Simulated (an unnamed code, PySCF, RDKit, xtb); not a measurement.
**GeSiH5ClO2: a search for the lowest isomer**

Given the formula GeSiH5ClO2 and nothing else, which arrangement of the atoms is the most stable in the gas at 298.15 K, and what are its properties?

Plan: many cheap relaxations first (GFN2-xTB), then density-functional screening, relaxation at PBE-D3(BJ)/def2-SVP, vibrations and a final energy. The numbers are computed, not measured.

7 further runs of the same task are left out: 7 set aside as unsound or not needed.

## (1) Drawing up candidates

All bonding patterns within simple valence rules are listed by program: one Lewis structure each, at most two rings and one unusual centre or charged pair. O–O, O–halogen and N–halogen bonds and N–N–N chains are not drawn. That gives 28 candidates.

c032 [OH][GeH2][Si-]([OH2+])Cl; c042 [OH][Ge@H]([Cl])[O][SiH3]; c132 [OH][GeH2][Si@H](O)Cl; c143 O[Si-](Cl)[OH+][GeH3]; c222 [OH][Ge-]([Cl])[OH+][SiH3]; c255 [OH][GeH]([OH])[SiH2]Cl; c308 [OH][Ge]([OH])([SiH3])[Cl]; c312 O[Si@H](Cl)[GeH-][OH2+]; c334 [OH][Ge@H]([Cl])[OH+][SiH2-]; c349 [OH][GeH2][O][SiH2]Cl; c384 O[Si@H](Cl)[O][GeH3]; c411 O[Si](O)(Cl)[GeH3]; c473 [OH][GeH2][OH+][SiH-]Cl; c537 [OH][Ge-]([OH2+])[SiH2]Cl; c618 [OH2+][SiH-][O][GeH2][Cl]; c668 [OH2+][Si-](Cl)[O][GeH3]; c686 [OH2+][GeH-][O][SiH2]Cl; c719 O[SiH2][O][GeH2][Cl]; c761 O[SiH](O)[GeH2][Cl]; c767 O[SiH2][Ge@H]([OH])[Cl]; c786 [OH][GeH-][OH+][SiH2]Cl; c798 O[Si@H](Cl)[OH+][GeH2-]; c848 [OH][Ge@H]([Cl])[SiH-][OH2+]; c857 O[SiH2][Ge-]([OH2+])[Cl]; c877 O[SiH2][OH+][GeH-][Cl]; c889 O[SiH-][OH+][GeH2][Cl]; c898 [OH2+][Ge-]([Cl])[O][SiH3]; c937 O[Si-]([OH2+])[GeH2][Cl].

Candidates are built by distance geometry, with a force field where one applies, in up to four conformers (letters a to d). 5 starts with atoms placed at random are added, to find patterns that the rules miss.

## (2) Cheap relaxation of all starts

All 84 starts are relaxed the same way. One of them, c384c (enumerated, embedded by distance geometry and UFF), in full:

start.xyz reads:

```xyz
10
c384c
Cl     1.928017     0.677476    -0.010785
Ge     0.098693    -1.981914     1.622122
O     -1.193624     0.561912     0.173569
O      0.241589    -0.436311     2.415836
Si     0.186079     0.743373     1.111740
H     -1.955583     0.654491     0.776419
H      0.150430     2.126102     1.736592
H      1.263680    -2.248340     0.650700
H     -1.233159    -2.145106     0.856856
H      0.142869    -3.120585     2.697806
```

Started as:

```bash
$ xtb start.xyz --gfn 2 --opt
```

The program printed, shortened:

```text
* xtb version 6.7.1
[...]
          :  # basis functions                  43          :
[...]
          :  # electrons                        32          :
[...]
          :  Hamiltonian                  GFN2-xTB          :
[...]
          :  net charge                          0          :
          :  unpaired electrons                  0          :
[...]
   *** convergence criteria satisfied after 16 iterations ***
[...]
   *** GEOMETRY OPTIMIZATION CONVERGED AFTER 31 ITERATIONS ***
[...]
   *** convergence criteria satisfied after 3 iterations ***
[...]
         ::                     SUMMARY                     ::
         :::::::::::::::::::::::::::::::::::::::::::::::::::::
         :: total energy             -19.054680524511 Eh    ::
         :: gradient norm              0.000404994724 Eh/a0 ::
         :: HOMO-LUMO gap              6.782904602196 eV    ::
         ::.................................................::
         :: SCC energy               -19.143831108248 Eh    ::
         :: -> isotropic ES            0.065545956824 Eh    ::
         :: -> anisotropic ES         -0.004231019945 Eh    ::
         :: -> anisotropic XC         -0.003434438355 Eh    ::
         :: -> dispersion             -0.007209443948 Eh    ::
         :: repulsion energy           0.089150583737 Eh    ::
         :: add. restraining           0.000000000000 Eh    ::
         :: total charge               0.000000000000 e     ::
         :::::::::::::::::::::::::::::::::::::::::::::::::::::
[...]
        16        2.0000           -0.4268585             -11.6154 (HOMO)
        17                         -0.1775914              -4.8325 (LUMO)
[...]
          | TOTAL ENERGY              -19.054680524511 Eh   |
          | GRADIENT NORM               0.000404994724 Eh/α |
          | HOMO-LUMO GAP               6.782904602196 eV   |
           -------------------------------------------------
[...]
```

## (3) Distinct minima at GFN2-xTB

84 of the 84 relaxations converged; 7 ended on a minimum already found. 77 distinct structures remain, the lowest 22 here:

| label | start | SMILES after | spin | energy (kcal/mol) | note |
| --- | --- | --- | --- | --- | --- |
| c222c | drawn | [OH][Ge][Cl].[OH][SiH3] ‡ | singlet | -3.5 | fell apart |
| c898b | drawn | [OH2].[SiH3][O][Ge][Cl] ‡ | singlet | -3.1 | fell apart |
| c222a | drawn | [OH][Ge][Cl].[OH][SiH3] ‡ | singlet | -2.8 | fell apart |
| c222b | drawn | [OH][Ge][Cl].[OH][SiH3] ‡ | singlet | -2.1 | fell apart |
| c877a | drawn | [Cl][GeH].[OH][SiH2][OH] ‡ | singlet | 0.0 | loosely bound |
| c719c | drawn | O[SiH2][O][GeH2][Cl] | singlet | 1.9 |  |
| c719a | drawn | O[SiH2][O][GeH2][Cl] | singlet | 1.9 |  |
| c877c | drawn | [Cl][GeH].[OH][SiH2][OH] ‡ | singlet | 2.1 | loosely bound |
| c877b | drawn | [Cl][GeH].[OH][SiH2][OH] ‡ | singlet | 2.1 | fell apart |
| c384c | drawn | O[Si@H](Cl)[O][GeH3] | singlet | 11.8 |  |
| c384b | drawn | O[Si@H](Cl)[O][GeH3] | singlet | 11.8 |  |
| c384a | drawn | O[Si@H](Cl)[O][GeH3] | singlet | 12.8 |  |
| c042b | drawn | [OH][Ge@H]([Cl])[O][SiH3] | singlet | 14.7 |  |
| c042a | drawn | [OH][Ge@H]([Cl])[O][SiH3] | singlet | 14.8 |  |
| c686a | drawn | [Cl][SiH2][O][GeH].[OH2] ‡ | singlet | 16.3 | loosely bound |
| c686c | drawn | [Cl][SiH2][O][GeH].[OH2] ‡ | singlet | 16.5 | loosely bound |
| c761b | drawn | O[SiH](O)[GeH2][Cl] | singlet | 17.2 |  |
| c761c | drawn | O[SiH](O)[GeH2][Cl] | singlet | 18.0 |  |
| c761a | drawn | O[SiH](O)[GeH2][Cl] | singlet | 18.5 |  |
| c349c | drawn | [OH][GeH2][O][SiH2]Cl | singlet | 18.6 |  |
| c889b | drawn | O[SiH](O)[GeH2][Cl] | singlet | 18.6 | bonds changed |
| c349b | drawn | [OH][GeH2][O][SiH2]Cl | singlet | 18.7 |  |

‡ marks the bonded skeleton alone, with all bonds drawn single: no Lewis structure was assigned that passes a check against the bond lengths.

## (4) Screening with a density functional

A choice of the minima (the low ones first, few conformers of a pattern, up to a cap) and the lowest that fell apart get a single point at r2SCAN-D4/def2-SVP on the tight-binding geometry, and one at HF/STO-3G for comparison. The lowest singlets are also tried as triplets at the same geometry (label ending in t). Within 30 kcal/mol but not screened, among others: c384a, c761a, c889b, c349a, c334a, c767c, c767b, c767a, c334b, c411a and 1 more. The first, c877a:

input.yaml reads:

```yaml
crystal:
  periodic: [false, false, false]
  atoms:
    - {symbol: Cl, position_ang: [-0.111081, 1.336489, 1.096802]}
    - {symbol: Ge, position_ang: [-0.522367, -0.233623, 2.587288]}
    - {symbol: O, position_ang: [-0.576210, -0.603371, -1.362495]}
    - {symbol: O, position_ang: [-0.429598, -1.936233, 0.975381]}
    - {symbol: Si, position_ang: [-1.020167, -1.938628, -0.592819]}
    - {symbol: H, position_ang: [-0.417444, 0.214178, -0.872404]}
    - {symbol: H, position_ang: [-2.450663, -2.027978, -0.338856]}
    - {symbol: H, position_ang: [-0.380569, -3.062387, -1.258475]}
    - {symbol: H, position_ang: [0.469402, -2.237288, 1.103124]}
    - {symbol: H, position_ang: [1.122798, -0.654434, 2.719331]}
basis:
  gaussian:
    orbitals: def2-SVP
scf:
  lower_state_search: "off"
output: {orbitals: {seedname: orbitals}}
hamiltonian:
  xc: {name: r2SCAN}
  dispersion: d4
```

Started as:

```bash
$ dft run input.yaml --threads 2 --pin off --max-ram 4350MiB --events-out events.jsonl --progress --plain --runs-dir runs
```

The program printed, shortened:

```text
Warning: RAYON_NUM_THREADS=2 ignored (pool sized by the plan → 2); use --threads N
Functional definition: r2SCAN
  name "r2SCAN"
[...]
1318 factors; their error is unknown
[...]
mean field -81076.45873625 eV, -2979.5049029598 hartree, gradient 1.7e-6 eV, S^2 0.000000; 0 other end points of the search recorded, 0 dependent functions left out
reference -81076.45874635 eV, -2979.5049033309 hartree; 42, 42 occupied and 79, 79 virtual orbitals, 1318 factors
Total energy: -81076.52795220 eV, -2979.5074465987 hartree
Checks for a lower state left out: stability, starts, cluster_reference, orbital_swaps, neighbouring_geometries, increment
```

Run time: 3.3 s. Hardware: 2 threads of AMD EPYC 7R43 (Zen 3), shared host; peak memory 0.17 GiB.

Relative energies in kcal/mol, each column from its lowest structure that stays in one piece:

| label | SMILES | spin | GFN2-xTB | HF/STO-3G | r2SCAN-D4/def2-SVP |
| --- | --- | --- | --- | --- | --- |
| c384c | O[Si@H](Cl)[O][GeH3] | singlet | 11.8 | 0.5 | 0.0 |
| c384b | O[Si@H](Cl)[O][GeH3] | singlet | 11.8 | 0.0 | 0.0 |
| c719a | O[SiH2][O][GeH2][Cl] | singlet | 1.9 | 3.8 | 7.9 |
| c719c | O[SiH2][O][GeH2][Cl] | singlet | 1.9 | 3.4 | 8.4 |
| c349c | [OH][GeH2][O][SiH2]Cl | singlet | 18.6 | 5.5 | 15.6 |
| c349b | [OH][GeH2][O][SiH2]Cl | singlet | 18.7 | 6.4 | 16.0 |
| c761c | O[SiH](O)[GeH2][Cl] | singlet | 18.0 | 14.6 | 17.9 |
| c761b | O[SiH](O)[GeH2][Cl] | singlet | 17.2 | 14.8 | 19.0 |
| c042a | [OH][Ge@H]([Cl])[O][SiH3] | singlet | 14.8 | 4.4 | 21.0 |
| c042b | [OH][Ge@H]([Cl])[O][SiH3] | singlet | 14.7 | 8.2 | 22.7 |
| c877a | [Cl][GeH].[OH][SiH2][OH] ‡ | singlet | 0.0 | 51.8 | 28.2 |
| c334c | O[SiH2][Ge@H]([OH])[Cl] | singlet | 25.9 | 22.3 | 30.7 |
| c798c | [GeH2].[OH][SiH]([OH])[Cl] ‡ | singlet | 25.1 | 75.1 | 31.9 |
| c222c | [OH][Ge][Cl].[OH][SiH3] ‡ | singlet | -3.5 | 40.3 | 31.9 |
| c686c | [Cl][SiH2][O][GeH].[OH2] ‡ | singlet | 16.5 | 64.7 | 33.8 |
| c686a | [Cl][SiH2][O][GeH].[OH2] ‡ | singlet | 16.3 | 64.4 | 34.0 |
| c877c | [Cl][GeH].[OH][SiH2][OH] ‡ | singlet | 2.1 | 56.1 | 35.1 |
| c384ct | O[Si@H](Cl)[O][GeH3] | triplet | – | – | 160.8 |
| c719at | O[SiH2][O][GeH2][Cl] | triplet | – | – | 168.4 |

‡ marks the bonded skeleton alone, with all bonds drawn single: no Lewis structure was assigned that passes a check against the bond lengths.

Measured from c384c, GFN2-xTB misplaces c877c by 45 kcal/mol against r2SCAN-D4/def2-SVP, so minima dropped on its energies alone could hide the lowest isomer.

## (5) Third filter: density-functional geometries

6 candidates are relaxed at PBE-D3(BJ)/def2-SVP (chosen among the lowest in one piece). The first, c384c:

input.yaml reads:

```yaml
basis:
  gaussian: {orbitals: def2-SVP}
crystal:
  periodic: [false, false, false]
  atoms:
    - symbol: Cl
      position_ang: [1.505384, 0.696283, -0.332523]
    - symbol: Ge
      position_ang: [0.204137, -2.306053, 1.625168]
    - symbol: O
      position_ang: [-1.216268, 1.368468, 0.282822]
    - symbol: O
      position_ang: [-0.180726, -0.610442, 1.748075]
    - symbol: Si
      position_ang: [0.094999, 0.833796, 1.063850]
    - symbol: H
      position_ang: [-2.090995, 1.253088, 0.643728]
    - symbol: H
      position_ang: [0.482817, 1.695133, 2.163684]
    - symbol: H
      position_ang: [1.575708, -2.428681, 1.041652]
    - symbol: H
      position_ang: [-0.855648, -2.905990, 0.748946]
    - symbol: H
      position_ang: [0.109582, -2.764504, 3.045454]
hamiltonian: {xc: {name: PBE}, dispersion: d3bj}
scf: {lower_state_search: off}
relax: {f_tol: 0.003}
```

Started as:

```bash
$ dft run input.yaml --threads 2 --pin off --max-ram 4350MiB --events-out events.jsonl --progress --plain --runs-dir runs
```

The program printed, shortened:

```text
Warning: RAYON_NUM_THREADS=2 ignored (pool sized by the plan → 2); use --threads N
[...]
Functional definition: PBE
  name "PBE"
[...]
1318 factors; their error is unknown
[...]
mean field -81058.65407794 eV, -2978.8505938352 hartree, gradient 3.2e-6 eV, S^2 0.000000; 0 other end points of the search recorded, 0 dependent functions left out
[...]
reference -81058.65411669 eV, -2978.8505952592 hartree; 42, 42 occupied and 79, 79 virtual orbitals, 1318 factors
[...]
Atom 6 at     0.567335     1.976661     1.857008 Å, force     0.000432     0.000182    -0.000595 eV/Å
Atom 7 at     1.769472    -2.540385     1.478857 Å, force    -0.000617    -0.000009    -0.000685 eV/Å
Atom 8 at    -0.524463    -2.571340     0.333405 Å, force     0.000479     0.000008    -0.000210 eV/Å
Atom 9 at    -0.344029    -3.005310     2.851907 Å, force     0.000161    -0.000066     0.000089 eV/Å
Dipole moment:    -0.262557    -0.183720     0.306181 e Å
Checks for a lower state left out: stability, starts, cluster_reference, orbital_swaps, neighbouring_geometries, increment
```

Wall time 62 s (2 threads of AMD EPYC 7R43 (Zen 3), shared host); peak memory 0.17 GiB.

Energy change by step (eV): 0.0000, -0.2713, -0.3000, -0.3130, -0.3182, -0.3319, -0.3320, -0.3270, -0.3371, -0.3376, -0.3405, -0.3414, -0.3420, -0.3428, -0.3433, -0.3435, -0.3437, -0.3437, -0.3438, -0.3438, -0.3438, -0.3438, -0.3438, -0.3438.

After the run. Bond lengths: Ge2–O4 1.816 Å, Cl1–Si5 2.077 Å, O3–Si5 1.668 Å, O4–Si5 1.655 Å, O3–H6 0.974 Å, Si5–H7 1.492 Å, Ge2–H8 1.548 Å, Ge2–H9 1.550 Å, Ge2–H10 1.546 Å. Some angles: Ge2–O4–Si5 129.8°, Cl1–Si5–O3 104.0°, Cl1–Si5–O4 109.8°, O3–Si5–O4 113.1°, O4–Ge2–H8 108.0°, O4–Ge2–H9 109.0°, O4–Ge2–H10 104.2°, Cl1–Si5–H7 109.8°, O3–Si5–H7 112.5°, O4–Si5–H7 107.6°.

## (6) After refinement

| label | spin | r2SCAN-D4/def2-SVP (kcal/mol) | PBE-D3(BJ)/def2-SVP, relaxed (kcal/mol) | time |
| --- | --- | --- | --- | --- |
| c384b | singlet | 0.0 | 0.0 | 93 s |
| c384c | singlet | 0.0 | 1.2 | 62 s |
| c719a | singlet | 7.9 | 5.9 | 1.7 min |
| c719c | singlet | 8.4 | 7.7 | 98 s |
| c349c | singlet | 15.6 | 13.5 | 50 s |
| c349b | singlet | 16.0 | 15.4 | 57 s |

c384b: Bond lengths: Ge2–O4 1.812 Å, Cl1–Si5 2.099 Å, O3–Si5 1.660 Å, O4–Si5 1.654 Å, O3–H6 0.974 Å, Si5–H7 1.486 Å, Ge2–H8 1.549 Å, Ge2–H9 1.549 Å, Ge2–H10 1.546 Å. Some angles: Ge2–O4–Si5 132.5°, Cl1–Si5–O3 110.7°, Cl1–Si5–O4 107.1°, O3–Si5–O4 111.8°, O4–Ge2–H8 108.5°, O4–Ge2–H9 109.0°, O4–Ge2–H10 103.9°, Cl1–Si5–H7 108.9°, O3–Si5–H7 105.5°, O4–Si5–H7 112.8°.

c384c: Bond lengths: Ge2–O4 1.816 Å, Cl1–Si5 2.077 Å, O3–Si5 1.668 Å, O4–Si5 1.655 Å, O3–H6 0.974 Å, Si5–H7 1.492 Å, Ge2–H8 1.548 Å, Ge2–H9 1.550 Å, Ge2–H10 1.546 Å. Some angles: Ge2–O4–Si5 129.8°, Cl1–Si5–O3 104.0°, Cl1–Si5–O4 109.8°, O3–Si5–O4 113.1°, O4–Ge2–H8 108.0°, O4–Ge2–H9 109.0°, O4–Ge2–H10 104.2°, Cl1–Si5–H7 109.8°, O3–Si5–H7 112.5°, O4–Si5–H7 107.6°.

c719a: Bond lengths: Cl1–Ge2 2.203 Å, Ge2–O4 1.780 Å, O3–Si5 1.676 Å, O4–Si5 1.692 Å, O3–H6 0.978 Å, Si5–H7 1.494 Å, Si5–H8 1.502 Å, Ge2–H9 1.545 Å, Ge2–H10 1.542 Å. Some angles: Cl1–Ge2–O4 107.3°, Ge2–O4–Si5 126.1°, O3–Si5–O4 110.3°, Cl1–Ge2–H9 106.6°, Cl1–Ge2–H10 107.8°, O4–Ge2–H9 111.3°, O4–Ge2–H10 107.2°, O3–Si5–H7 106.2°, O3–Si5–H8 112.5°, O4–Si5–H7 108.7°.

c719c: Bond lengths: Cl1–Ge2 2.178 Å, Ge2–O4 1.786 Å, O3–Si5 1.677 Å, O4–Si5 1.682 Å, O3–H6 0.973 Å, Si5–H7 1.494 Å, Si5–H8 1.502 Å, Ge2–H9 1.547 Å, Ge2–H10 1.543 Å. Some angles: Cl1–Ge2–O4 108.8°, Ge2–O4–Si5 130.8°, O3–Si5–O4 111.8°, Cl1–Ge2–H9 107.8°, Cl1–Ge2–H10 108.6°, O4–Ge2–H9 109.7°, O4–Ge2–H10 106.3°, O3–Si5–H7 104.9°, O3–Si5–H8 112.0°, O4–Si5–H7 111.4°.

## (7) Harmonic analysis of the finalists

The lowest few in one piece go on as finalists (c349c, c349b drop out). Harmonic vibrations at PBE-D3(BJ)/def2-SVP test each finalist and give the zero-point energy and the thermal terms. The first, c384b:

input.yaml reads:

```yaml
crystal:
  periodic: [false, false, false]
  atoms:
    - {symbol: Cl, position_ang: [-0.346156, 2.700769, 0.660833]}
    - {symbol: Ge, position_ang: [1.405551, -0.235227, 1.696107]}
    - {symbol: O, position_ang: [-2.309108, 0.582252, -0.472571]}
    - {symbol: O, position_ang: [-0.351287, -0.270986, 1.251850]}
    - {symbol: Si, position_ang: [-1.438751, 0.924746, 0.899088]}
    - {symbol: H, position_ang: [-1.786447, 0.372650, -1.266809]}
    - {symbol: H, position_ang: [-2.447568, 1.121374, 1.971894]}
    - {symbol: H, position_ang: [2.217571, 0.200803, 0.450909]}
    - {symbol: H, position_ang: [1.605312, 0.743639, 2.879743]}
    - {symbol: H, position_ang: [1.718255, -1.695717, 2.096093]}
basis:
  gaussian:
    orbitals: def2-SVP
magnetization:
  spin_polarized: false
hamiltonian:
  xc: pbe
  dispersion: d3bj
scf:
  lower_state_search: off
phonons: {}
```

Started as:

```bash
$ dft run input.yaml --threads 2 --pin off --max-ram 4350MiB --events-out events.jsonl --progress --plain --runs-dir runs
```

The program printed, shortened:

```text
Warning: RAYON_NUM_THREADS=2 ignored (pool sized by the plan → 2); use --threads N
Functional definition: PBE
  name "PBE"
[...]
1318 factors; their error is unknown
[...]
mean field -81059.04920664 eV, -2978.8651145470 hartree, gradient 3.6e-6 eV, S^2 0.000000; 0 other end points of the search recorded, 0 dependent functions left out
[...]
reference -81059.04924527 eV, -2978.8651159668 hartree; 42, 42 occupied and 79, 79 virtual orbitals, 1318 factors
[...]
Atom 9 at     1.718255    -1.695717     2.096093 Å, force     0.000101     0.000418     0.001278 eV/Å
Dipole moment:     0.342433    -0.208873    -0.075566 e Å
Vibrations: 32.90 75.46 87.66 163.94 246.47 288.49 327.08 482.04 552.57 616.88 631.17 764.81 784.92 827.34 838.88 841.76 862.17 902.21 1001.19 2091.53 2104.49 2118.07 2260.69 3761.65 cm⁻¹, zero-point energy 1.405011 eV
Checks for a lower state left out: stability, starts, cluster_reference, orbital_swaps, neighbouring_geometries, increment
```

It took 1.9 min on 2 threads of AMD EPYC 7R43 (Zen 3), shared host; peak memory 0.18 GiB.

## (8) Thermal terms of the finalists

At 298.15 K and 1 atm, ideal gas, rigid rotor and harmonic oscillator:

| label | SMILES | spin | point group | lowest mode (cm⁻¹) | zero-point (kcal/mol) | G − E (kcal/mol) |
| --- | --- | --- | --- | --- | --- | --- |
| c384b | O[Si@H](Cl)[O][GeH3] | singlet | C1 | 33 | 32.4 | 9.7 |
| c384c | O[Si@H](Cl)[O][GeH3] | singlet | C1 | 38 | 32.2 | 9.5 |
| c719a | O[SiH2][O][GeH2][Cl] | singlet | C1 | 49 | 33.0 | 10.9 |
| c719c | O[SiH2][O][GeH2][Cl] | singlet | C1 | 32 | 32.7 | 10.0 |

Chiral structures get −RT ln 2 for their mirror image.

## (9) The final energy

Each finalist gets a single point at CCSD(T)/def2-SVP + MP2/def2-TZVPP - MP2/def2-SVP.

c384b, CCSD(T)/def2-SVP:

input.yaml: that of step 7 with these lines changed.

```diff
@@ -18,7 +18,4 @@
   spin_polarized: false
-hamiltonian:
-  xc: pbe
-  dispersion: d3bj
-scf:
-  lower_state_search: off
-phonons: {}
+correlation:
+  method: ccsd_t
+  frozen_orbitals: {Cl: 5, O: 1, Si: 5, H: 0, Ge: 9}
```

Started as:

```bash
$ dft run input.yaml --threads 2 --pin off --max-ram 4350MiB --events-out events.jsonl --progress --plain --runs-dir runs
```

The program printed, shortened:

```text
Warning: RAYON_NUM_THREADS=2 ignored (pool sized by the plan → 2); use --threads N
Functional definition: HF
  name "HF"
[...]
1151 factors; integrals over basis functions are off by at most 1.4e-3 eV
[...]
mean field -80980.65939972 eV, -2975.9843422774 hartree, gradient 6.0e-6 eV, S^2 0.000000; 0 other end points of the search recorded, 0 dependent functions left out
21 core orbitals not correlated: weight in the atoms' cores, before any rotation towards them, 1.000 or more for the frozen orbitals, at most 0.000 for the correlated occupied ones
reference -80980.65939972 eV, -2975.9843422774 hartree; 21, 21 occupied and 79, 79 virtual orbitals, 1151 factors
second order -22.59229495 eV of doubles, -0.00000000 eV of singles
cycle   1  -22.81436913 eV  change   -2.2e-1 eV  update   1.1e-1
[...]
cycle   8  -23.56423592 eV  change    3.3e-5 eV  update   4.3e-5
perturbative correction -0.55649341 eV, -0.0204507555 hartree
Total energy: -81004.78012905 eV, -2976.8707627304 hartree
```

Wall time 29 s (2 threads of AMD EPYC 7R43 (Zen 3), shared host); peak memory 0.63 GiB.

## (10) c384b at MP2/def2-TZVPP

input.yaml: that of step 9 with these lines changed.

```diff
@@ -15,7 +15,6 @@
   gaussian:
-    orbitals: def2-SVP
-magnetization:
-  spin_polarized: false
+    orbitals: def2-TZVPP
+total_charge: 0
 correlation:
-  method: ccsd_t
+  method: mp2
   frozen_orbitals: {Cl: 5, O: 1, Si: 5, H: 0, Ge: 9}
```

Started as:

```bash
$ dft run input.yaml --threads 2 --pin off --max-ram 4350MiB --events-out events.jsonl --progress --plain --runs-dir runs
```

The program printed, shortened:

```text
Warning: RAYON_NUM_THREADS=2 ignored (pool sized by the plan → 2); use --threads N
Functional definition: HF
  name "HF"
[...]
1599 factors; integrals over basis functions are off by at most 1.1e-3 eV
[...]
mean field -81000.53246776 eV, -2976.7146640574 hartree, gradient 4.4e-6 eV, S^2 0.000000; 0 other end points of the search recorded, 0 dependent functions left out
21 core orbitals not correlated: weight in the atoms' cores, before any rotation towards them, 1.000 or more for the frozen orbitals, at most 0.000 for the correlated occupied ones
reference -81000.53246776 eV, -2976.7146640574 hartree; 21, 21 occupied and 222, 222 virtual orbitals, 1599 factors
second order -28.42749173 eV of doubles, -0.00000000 eV of singles
Total energy: -81028.95995949 eV, -2977.7593551096 hartree
```

It took 15 s on 2 threads of AMD EPYC 7R43 (Zen 3), shared host; peak memory 0.73 GiB.

(Continued in part 2 of 2.)
